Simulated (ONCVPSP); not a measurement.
# Re: generating and testing an ONCV potential

Task: generate the file, and judge it by its errors in other configurations, its logarithmic derivatives, its ghosts and its cutoff.

Method: ONCVPSP 4.0.1, LDA (Perdew-Wang 92), scalar-relativistic.

## 1. The atom and the settings

Typed settings, in words:

```
element                 : rhenium (Re, Z = 75)
type                    : optimised norm-conserving Vanderbilt (ONCV)
frozen core             : [Kr] 4d10 4f14
valence charge          : 15
reference configuration : 5s2 5p6 5d5 6s2
partial waves           : 5s+6s: rc 1.45 bohr, ncon 3, nbas 6, qcut 7.2 1/bohr, 3 projectors, debl 2.9 Ha; 5p: rc 1.15 bohr, ncon 4, nbas 7, qcut 6.2 1/bohr, 2 projectors, debl 2.7 Ha; 5d: rc 2.05 bohr, ncon 5, nbas 10, qcut 8.8 1/bohr, 3 projectors, debl 3.8 Ha; f scattering state at 0.05 Ha: rc 2.20 bohr, ncon 4, nbas 7, qcut 5.3 1/bohr, 3 projectors, debl 3.4 Ha
local potential         : polynomial inside 1.05 bohr (lpopt 5, dvloc0 6 Ha)
core correction         : Teter function, fcfact 3.25, rcfact 1.15
```

## 2. Generation

Input file Re.dat:

```
# ATOM AND REFERENCE CONFIGURATION
# atsym  z   nc   nv     iexc    psfile
  Re 75.00   10    4  -001012      upf
#
#   n    l    f
    1    0    2.00
    2    0    2.00
    2    1    6.00
    3    0    2.00
    3    1    6.00
    3    2   10.00
    4    0    2.00
    4    1    6.00
    4    2   10.00
    4    3   14.00
    5    0    2.00
    5    1    6.00
    5    2    5.00
    6    0    2.00
#
# PSEUDOPOTENTIAL AND OPTIMIZATION
# lmax
    3
#
#   l,   rc,      ep,       ncon, nbas, qcut
    0    1.45    0.00    3    6    7.20
    1    1.15    0.00    4    7    6.20
    2    2.05    0.00    5   10    8.80
    3    2.20    0.05    4    7    5.30
#
# LOCAL POTENTIAL
# lloc, lpopt,  rc(5),   dvloc0
    4    5    1.05    6.00
#
# VANDERBILT-KLEINMAN-BYLANDER PROJECTORs
# l, nproj, debl
    0    3    2.90
    1    2    2.70
    2    3    3.80
    3    3    3.40
#
# MODEL CORE CHARGE
# icmod, fcfact, rcfact
    3    3.25    1.15
#
# LOG DERIVATIVE ANALYSIS
# epsh1, epsh2, depsh
   -5.00    5.00    0.04
#
# OUTPUT GRID
# rlmax, drl
    6.00    0.01
#
# TEST CONFIGURATIONS
# ncnf
    4
# nvcnf
#   n    l    f
    4
    5    0    2.00
    5    1    6.00
    5    2    5.00
    6    0    1.00
#
    4
    5    0    2.00
    5    1    6.00
    5    2    5.00
    6    0    0.00
#
    4
    5    0    2.00
    5    1    6.00
    5    2    4.00
    6    0    0.00
#
    4
    5    0    1.00
    5    1    6.00
    5    2    5.00
    6    0    2.00
#
```

Launch:

```sh
$ oncvpsp.x < Re.dat > Re.out
```

Output in Re.out (without the consistency checks and plot data):

```text
ONCVPSP  (Optimized Norm-Conservinng Vanderbilt PSeudopotential)
scalar-relativistic version 4.0.1

#   n    l    f        energy (Ha)
    1    0    2.00    -2.6315399E+03
    2    0    2.00    -4.5630291E+02
    2    1    6.00    -3.9834090E+02
    3    0    2.00    -1.0562502E+02
    3    1    6.00    -8.8537637E+01
    3    2   10.00    -6.9139368E+01
    4    0    2.00    -2.2017521E+01
    4    1    6.00    -1.6410783E+01
    4    2   10.00    -9.3774643E+00
    4    3   14.00    -1.5652991E+00
    5    0    2.00    -3.1423673E+00
    5    1    6.00    -1.7349986E+00
    5    2    5.00    -2.0471244E-01
    6    0    2.00    -2.2617256E-01

Reference configufation results
  iterations    27
  all-electron total energy (Ha)   -1.66826024D+04

Begin loop to  construct optimized pseudo wave functions
and semi-local pseudopoentials for all angular momenta

   Wellstate for l =  0  n =  8
     eigenvalue =   2.6738
     asymptotic potential =   3.1738
     half-point radius =  3.7572

Calculating optimized projector #   1

 for l=   0

    Fraction of norm inside rc  0.887192
    Optimizing pswf for qcut=   7.20 a_B^-1,  ecut=  25.91 Ha
    Residual kinetic energy error=  7.45D-05 Ha

    Energy error per electron        Cutoff
         Ha          eV             Ha
         0.01000     0.27211       17.07
         0.00100     0.02721       21.43
         0.00010     0.00272       25.87
         0.00001     0.00027       67.99

Calculating optimized projector #   2

 for l=   0

    Fraction of norm inside rc  0.044811
    Optimizing pswf for qcut=   7.20 a_B^-1,  ecut=  25.91 Ha
    Residual kinetic energy error=  3.65D-05 Ha

    Energy error per electron        Cutoff
         Ha          eV             Ha
         0.01000     0.27211       13.91
         0.00100     0.02721       19.89
         0.00010     0.00272       24.11
         0.00001     0.00027       37.33

Calculating optimized projector #   3

 for l=   0

    Fraction of norm inside rc  0.051593
    Optimizing pswf for qcut=   7.20 a_B^-1,  ecut=  25.91 Ha
    Residual kinetic energy error=  1.86D-04 Ha

    Energy error per electron        Cutoff
         Ha          eV             Ha
         0.01000     0.27211       17.19
         0.00100     0.02721       22.61
         0.00010     0.00272       27.45
         0.00001     0.00027       46.58

   Wellstate for l =  1  n =  7
     eigenvalue =   0.9650
     asymptotic potential =   1.4650
     half-point radius =  4.6900

Calculating optimized projector #   1

 for l=   1

    Fraction of norm inside rc  0.483913
    Optimizing pswf for qcut=   6.22 a_B^-1,  ecut=  19.33 Ha
    Residual kinetic energy error=  2.54D-02 Ha

    Energy error per electron        Cutoff
         Ha          eV             Ha
         0.01000     0.27211       34.17
         0.00100     0.02721       95.46
         0.00010     0.00272      113.18
         0.00001     0.00027      151.18

Calculating optimized projector #   2

 for l=   1

    Fraction of norm inside rc  0.040581
    Optimizing pswf for qcut=   6.22 a_B^-1,  ecut=  19.33 Ha
    Residual kinetic energy error=  4.97D-03 Ha

    Energy error per electron        Cutoff
         Ha          eV             Ha
         0.01000     0.27211       13.09
         0.00100     0.02721       41.52
         0.00010     0.00272      133.21
         0.00001     0.00027      159.91

   Wellstate for l =  2  n =  8
     eigenvalue =   3.5953
     asymptotic potential =   4.0953
     half-point radius =  4.0414

   Wellstate for l =  2  n =  9
     eigenvalue =   7.3953
     asymptotic potential =   7.8953
     half-point radius =  3.5398

Calculating optimized projector #   1

 for l=   2

    Fraction of norm inside rc  0.643634
    Optimizing pswf for qcut=   8.79 a_B^-1,  ecut=  38.66 Ha
    Residual kinetic energy error=  1.12D-08 Ha

    Energy error per electron        Cutoff
         Ha          eV             Ha
         0.01000     0.27211       11.88
         0.00100     0.02721       15.72
         0.00010     0.00272       18.73
         0.00001     0.00027       21.72

Calculating optimized projector #   2

 for l=   2

    Fraction of norm inside rc  0.134019
    Optimizing pswf for qcut=   8.79 a_B^-1,  ecut=  38.66 Ha
    Residual kinetic energy error=  2.77D-08 Ha

    Energy error per electron        Cutoff
         Ha          eV             Ha
         0.01000     0.27211       13.85
         0.00100     0.02721       17.64
         0.00010     0.00272       20.42
         0.00001     0.00027       23.26

Calculating optimized projector #   3

 for l=   2

    Fraction of norm inside rc  0.107183
    Optimizing pswf for qcut=   8.79 a_B^-1,  ecut=  38.66 Ha
    Residual kinetic energy error=  5.46D-06 Ha

    Energy error per electron        Cutoff
         Ha          eV             Ha
         0.01000     0.27211       16.32
         0.00100     0.02721       21.65
         0.00010     0.00272       31.89
         0.00001     0.00027       37.50

   Wellstate for l =  3  n =  5
     eigenvalue =   0.0500
     asymptotic potential =   0.5500
     half-point radius = 49.8612

   Wellstate for l =  3  n =  7
     eigenvalue =   3.4500
     asymptotic potential =   3.9500
     half-point radius =  3.7981

   Wellstate for l =  3  n =  9
     eigenvalue =   6.8500
     asymptotic potential =   7.3500
     half-point radius =  4.0221

[... 82 lines left out ...]

d2excps - pseudofunction derivatives with no core correction

   -4.632627D-02   -3.508412D-02   -1.496548D-02   -3.627352D-03
   -3.508524D-02   -3.209094D-02   -1.749700D-02   -3.974106D-03
   -1.496599D-02   -1.749722D-02   -1.796467D-02   -1.187549D-02
   -3.627704D-03   -3.974065D-03   -1.187408D-02   -2.161833D-02

rms 2nd derivative error    7.308639E-03

rmatch, rhocmatch    0.9068   12.0675

Teter function model core charge with specified parameters

d2excps - pseudofunction derivatives with core correction

   -3.498017D-02   -2.948901D-02   -1.353001D-02   -2.643289D-03
   -2.948913D-02   -2.879321D-02   -1.655161D-02   -3.538516D-03
   -1.353018D-02   -1.655173D-02   -1.766877D-02   -1.177398D-02
   -2.643326D-03   -3.538444D-03   -1.177257D-02   -2.152736D-02

rms 2nd derivative error    3.766011E-03

Pseudoatom total energy  -79.453819

Diagnostic tests using Vanderbilt-Kleinman-Bylander pseudopotentials
  1 or more projectors used as specified by nproj input data

   l    rcore       rmatch      e in        delta e   norm test  slope test

   0   1.4546520   1.4988184  -3.1423673   0.0000427   1.0002526   1.0002682
   0   1.4546520   1.4988184  -0.2261726   0.0000074   1.0000659   1.0000617
   0   1.4546520   1.4988184   2.6738274   0.0001654   1.0004769   1.0004769

   1   1.1519613   1.1869373  -1.7349986  -0.0000240   1.0001785   1.0002440
   1   1.1519613   1.1869373   0.9650014   0.0000195   1.0005539   1.0005539

   2   2.0579840   2.1204689  -0.2047124   0.0000009   1.0000657   1.0000779
   2   2.0579840   2.1204689   3.5952876   0.0000763   1.0002555   1.0002555
   2   2.0579840   2.1204689   7.3952876   0.0000896   1.0005148   1.0005148

   3   2.2111478   2.2782830   0.0500000   0.0000076   1.0000672   1.0000672
   3   2.2111478   2.2782830   3.4500000   0.0000330   1.0003274   1.0003274
   3   2.2111478   2.2782830   6.8500000   0.0000341   1.0002024   1.0002024

 Testing for bound ghosts
   n   l    E NL Schr. Eq   E Basis Diag.   E Cutoff

   1   0       -3.142325       -3.142356     89.65
   2   0       -0.226165       -0.119882     89.65

   2   1       -1.735023       -1.732969    166.83

   3   2       -0.204712       -0.203081    159.98

 Testing for highly-localized positive-energy ghosts
       l    <radius>/rc     E Basis Diag.   E Cutoff

       0        0.891595       13.134028     89.65  WARNING - GHOST(+)

       0        0.995186       13.831787     89.65  WARNING - GHOST(+)

       3        0.396094       45.822186     78.57  WARNING - GHOST(+)

Test configuration 0

   n   l     f        eae           eps        diff
   1   0  2.0000-2631.53986950
   2   0  2.0000 -456.30290666
   2   1  6.0000 -398.34090287
   3   0  2.0000 -105.62502187
   3   1  6.0000  -88.53763731
   3   2 10.0000  -69.13936843
   4   0  2.0000  -22.01752070
   4   1  6.0000  -16.41078322
   4   2 10.0000   -9.37746428
   4   3 14.0000   -1.56529910
   5   0  2.0000   -3.14236727   -3.14232462    4.27D-05
   5   1  6.0000   -1.73499862   -1.73502263   -2.40D-05
   5   2  5.0000   -0.20471244   -0.20471153    9.10D-07
   6   0  2.0000   -0.22617256   -0.22616519    7.37D-06

    Total energies and differences
      AE_ref= -1.66826024D+04  AE_tst= -1.66826024D+04  dif=  0.00D+00
      PS_ref= -7.94538191D+01  PS_tst= -7.94538191D+01  dif= -4.26D-14
      PSP excitation error=  4.26D-14

Test configuration 1

   n   l     f        eae           eps        diff
   1   0  2.0000-2631.82983985
   2   0  2.0000 -456.59081966
   2   1  6.0000 -398.62888539
   3   0  2.0000 -105.91323188
   3   1  6.0000  -88.82584800
   3   2 10.0000  -69.42741595
   4   0  2.0000  -22.30585992
   4   1  6.0000  -16.69910174
   4   2 10.0000   -9.66569605
   4   3 14.0000   -1.85350065
   5   0  2.0000   -3.43071725   -3.43136625   -6.49D-04
   5   1  6.0000   -2.02387899   -2.02411606   -2.37D-04
   5   2  5.0000   -0.48535890   -0.48532122    3.77D-05
   6   0  1.0000   -0.47751631   -0.47751749   -1.18D-06

    Total energies and differences
      AE_ref= -1.66826024D+04  AE_tst= -1.66822530D+04  dif=  3.49D-01
      PS_ref= -7.94538191D+01  PS_tst= -7.91042891D+01  dif=  3.50D-01
      PSP excitation error= -1.16D-04

Test configuration 2

   n   l     f        eae           eps        diff
   1   0  2.0000-2632.16025490
   2   0  2.0000 -456.91843432
   2   1  6.0000 -398.95660407
   3   0  2.0000 -106.24090346
   3   1  6.0000  -89.15352223
   3   2 10.0000  -69.75492045
   4   0  2.0000  -22.63359971
   4   1  6.0000  -17.02681181
   4   2 10.0000   -9.99328217
   4   3 14.0000   -2.18090058
   5   0  2.0000   -3.75745184   -3.75929178   -1.84D-03
   5   1  6.0000   -2.35028349   -2.35094118   -6.58D-04
   5   2  5.0000   -0.79843369   -0.79836629    6.74D-05

    Total energies and differences
      AE_ref= -1.66826024D+04  AE_tst= -1.66816403D+04  dif=  9.62D-01
      PS_ref= -7.94538191D+01  PS_tst= -7.84914165D+01  dif=  9.62D-01
      PSP excitation error= -3.22D-04

Test configuration 3

   n   l     f        eae           eps        diff
   1   0  2.0000-2632.65346395
   2   0  2.0000 -457.41342268
   2   1  6.0000 -399.45159152
   3   0  2.0000 -106.73304269
   3   1  6.0000  -89.64567313
   3   2 10.0000  -70.24760405
   4   0  2.0000  -23.12502419
   4   1  6.0000  -17.51826933
   4   2 10.0000  -10.48479333
   4   3 14.0000   -2.67128374
   5   0  2.0000   -4.24066860   -4.24419997   -3.53D-03
   5   1  6.0000   -2.82373108   -2.82545255   -1.72D-03
   5   2  4.0000   -1.22681598   -1.22704926   -2.33D-04

    Total energies and differences
      AE_ref= -1.66826024D+04  AE_tst= -1.66806317D+04  dif=  1.97D+00
      PS_ref= -7.94538191D+01  PS_tst= -7.74825819D+01  dif=  1.97D+00
      PSP excitation error= -5.50D-04

Test configuration 4

   n   l     f        eae           eps        diff
   1   0  2.0000-2632.12701422
   2   0  2.0000 -456.86839810
   2   1  6.0000 -398.90758171
   3   0  2.0000 -106.18117753
   3   1  6.0000  -89.09391368
   3   2 10.0000  -69.69570142
   4   0  2.0000  -22.57493807
   4   1  6.0000  -16.96828516
   4   2 10.0000   -9.93375921
   4   3 14.0000   -2.11353636
   5   0  1.0000   -3.64346866   -3.66150129   -1.80D-02
   5   1  6.0000   -2.20952344   -2.21649789   -6.97D-03
   5   2  5.0000   -0.60077285   -0.60151257   -7.40D-04
   6   0  2.0000   -0.52347073   -0.52444416   -9.73D-04

    Total energies and differences
      AE_ref= -1.66826024D+04  AE_tst= -1.66792191D+04  dif=  3.38D+00
      PS_ref= -7.94538191D+01  PS_tst= -7.60593245D+01  dif=  3.39D+00
      PSP excitation error= -1.12D-02
```

It took 6.5 s on 1 thread of Intel Xeon Platinum 8488C, shared host.

Partial waves on a coarse radial grid (AE all-electron, PS pseudo):

| r (bohr) | 5p AE | 5p PS | 5d AE | 5d PS |
| --- | --- | --- | --- | --- |
| 0.110 | 0.2721 | 0.0152 | 0.2312 | 0.0021 |
| 0.220 | 0.0372 | 0.0697 | -0.0452 | 0.0163 |
| 0.330 | -0.5154 | 0.1702 | -0.3212 | 0.0519 |
| 0.440 | -0.4513 | 0.3006 | -0.3148 | 0.1132 |
| 0.550 | -0.0404 | 0.4445 | -0.1368 | 0.1988 |
| 0.660 | 0.4044 | 0.6076 | 0.0901 | 0.3021 |
| 0.770 | 0.7453 | 0.7898 | 0.3019 | 0.4128 |
| 0.880 | 0.9539 | 0.9526 | 0.4736 | 0.5200 |
| 0.990 | 1.0479 | 1.0458 | 0.6008 | 0.6136 |
| 1.100 | 1.0577 | 1.0575 | 0.6875 | 0.6871 |
| 1.210 | 1.0122 | 1.0120 | 0.7406 | 0.7375 |
| 1.320 | 0.9344 | 0.9342 | 0.7674 | 0.7653 |
| 1.430 | 0.8409 | 0.8407 | 0.7746 | 0.7739 |
| 1.540 | 0.7427 | 0.7425 | 0.7672 | 0.7673 |
| 1.650 | 0.6467 | 0.6466 | 0.7496 | 0.7498 |
| 1.760 | 0.5571 | 0.5570 | 0.7251 | 0.7251 |
| 1.870 | 0.4758 | 0.4757 | 0.6960 | 0.6959 |
| 1.980 | 0.4037 | 0.4036 | 0.6641 | 0.6641 |
| 2.090 | 0.3406 | 0.3406 | 0.6308 | 0.6308 |
| 2.200 | 0.2862 | 0.2861 | 0.5971 | 0.5970 |
| 2.310 | 0.2395 | 0.2395 | 0.5635 | 0.5635 |
| 2.420 | 0.1999 | 0.1999 | 0.5307 | 0.5307 |
| 2.530 | 0.1664 | 0.1664 | 0.4989 | 0.4988 |
| 2.640 | 0.1382 | 0.1382 | 0.4682 | 0.4682 |
| 2.750 | 0.1146 | 0.1146 | 0.4390 | 0.4389 |
| 2.860 | 0.0948 | 0.0948 | 0.4111 | 0.4111 |

Densities times 4π (e/bohr³); a dash where the program caps the true core:

| r (bohr) | pseudo valence | true core | model core |
| --- | --- | --- | --- |
| 0.110 | 1.884 | – | 37.86 |
| 0.330 | 4.331 | – | 28.49 |
| 0.550 | 8.204 | – | 15.87 |
| 0.770 | 11.4 | 34.12 | 6.286 |
| 0.990 | 11.12 | 6.657 | 1.633 |
| 1.210 | 7.273 | 1.569 | 0.2289 |
| 1.430 | 4.04 | 0.427 | 0.008419 |
| 1.650 | 2.213 | 0.1274 | 0.0005268 |
| 1.870 | 1.277 | 0.04039 | 0.0004152 |
| 2.090 | 0.7899 | 0.01339 | 2.319e-07 |
| 2.310 | 0.5177 | 0.004592 | 3.636e-05 |
| 2.530 | 0.3532 | 0.001621 | 2.827e-06 |
| 2.750 | 0.2468 | 0.0005858 | 3.237e-06 |

## 3. The configuration tests of the same run

Excitation and ionisation energies from 5s2 5p6 5d5 6s2, with the error of the potential.

| valence configuration | charge | ΔE all-electron (eV) | error AE − PS (meV) |
| --- | --- | --- | --- |
| 5s2 5p6 5d5 6s1 | +1 | 9.508 | -3.2 |
| 5s2 5p6 5d5 6s0 | +2 | 26.180 | -8.8 |
| 5s2 5p6 5d4 6s0 | +3 | 53.625 | -15 |
| 5s1 5p6 5d5 6s2 | +1 | 92.064 | -305 |

## 4. Does it scatter like the atom?

Taken from the files of the generation run. The phase is arctan(r·R′/R) of the radial function R, unwrapped, with energies in Ha. A pole is an energy at which the radial function vanishes at the test radius. The pseudo phase is shifted by a multiple of π to meet the all-electron one at the reference energy. Levels narrower than the energy grid can be missing from the poles. The last column is the largest difference on the grid between −0.5 and +0.5 Ha.

```tsv
channel	radius (bohr)	reference (Ha)	poles AE	poles PS	window around the reference with phases within 0.05 rad (Ha)	largest difference near zero (rad)
s	1.47	-0.23	-2.08	-2.08	the whole range	0.000
p	1.17	-1.73	3.82	3.81	the whole range	0.000
d	2.08	-0.20	0.55	0.55	the whole range	0.000
f	2.24	0.05	-1.56, 2.56	2.55	above -1.5	0.001
```

Phases (rad) along the scan:

| E (Ha) | f AE | f PS | p AE | p PS |
| --- | --- | --- | --- | --- |
| -4.96 | 1.415 | -1.725 | 0.765 | 0.763 |
| -4.48 | 1.406 | -1.733 | 0.597 | 0.595 |
| -4.00 | 1.396 | -1.743 | 0.361 | 0.359 |
| -3.52 | 1.385 | -1.754 | 0.048 | 0.046 |
| -3.04 | 1.370 | -1.768 | -0.304 | -0.304 |
| -2.56 | 1.351 | -1.786 | -0.619 | -0.620 |
| -2.08 | 1.326 | -1.808 | -0.859 | -0.859 |
| -1.60 | 1.195 | -1.839 | -1.030 | -1.030 |
| -1.12 | -1.878 | -1.883 | -1.153 | -1.153 |
| -0.64 | -1.952 | -1.953 | -1.242 | -1.242 |
| -0.16 | -2.083 | -2.083 | -1.310 | -1.310 |
| 0.32 | -2.399 | -2.399 | -1.364 | -1.364 |
| 0.80 | -3.338 | -3.345 | -1.407 | -1.407 |
| 1.28 | -4.213 | -4.219 | -1.443 | -1.443 |
| 1.76 | -4.510 | -4.513 | -1.474 | -1.474 |
| 2.24 | -4.648 | -4.649 | -1.500 | -1.500 |
| 2.72 | -4.742 | -4.743 | -1.524 | -1.524 |
| 3.20 | -4.836 | -4.836 | -1.545 | -1.546 |
| 3.68 | -4.981 | -4.981 | -1.565 | -1.566 |
| 4.16 | -5.407 | -5.411 | -1.584 | -1.585 |
| 4.64 | -6.967 | -6.979 | -1.601 | -1.603 |

## 5. Convergence and ghost test

From the same output: the cutoffs (Ha) at which the residual kinetic energy of the hardest occupied pseudo-wave falls to 1 and 0.1 mHa per electron are 95 Ha and 113 Ha.

The program's own ghost test: no bound ghost flagged; GHOST(+) flagged for s at 357.4 eV, s at 376.4 eV, f at 1246.9 eV.

Cutoff (Ha) at which the first wave of each channel reaches a given error (Ha per electron):

| error | s | p | d | f |
| --- | --- | --- | --- | --- |
| 1.0e-02 | 17.1 | 34.2 | 11.9 | 0.0 |
| 3.2e-03 | 19.4 | 78.5 | 13.8 | 0.0 |
| 1.0e-03 | 21.4 | 95.5 | 15.7 | 0.1 |
| 3.2e-04 | 23.2 | 105.8 | 17.3 | 0.2 |
| 1.0e-04 | 25.9 | 113.2 | 18.7 | 0.3 |
| 3.2e-05 | 45.9 | 121.6 | 20.1 | 0.5 |
| 1.0e-05 | 68.0 | 151.2 | 21.7 | 0.9 |

## 6. Results

| quantity | value |
| --- | --- |
| cutoffs for 1 and 0.1 mHa per electron, occupied waves | 95 Ha and 113 Ha |
| bound ghosts | none found |
| GHOST(+) flags | s at 357 eV, s at 376 eV, f at 1247 eV |
| largest test error (AE − PS) | -305 meV, for 5s1 5p6 5d5 6s2 |
| largest phase difference near zero energy, channels read | 0.001 rad |
| rms error of d²Exc/dn², without and with the model core | 7.31 and 3.77 mHa |

What this shows: By total energies transferability is poor: the largest error is 305 meV on 92.1 eV, for 5s1 5p6 5d5 6s2. That test lies far up in energy; among those under 40 eV, nearer to bonding, the largest error is 8.8 meV. The potential is very hard: the looser tolerance needs 95 Ha. At the looser tolerance the 5p wave is the slowest; 5s needs 21 Ha. It is free of bound ghosts as far as tested. The program also flags highly localised states, GHOST(+) (s, f). These are tests on the free atom; a crystal test is still owed.
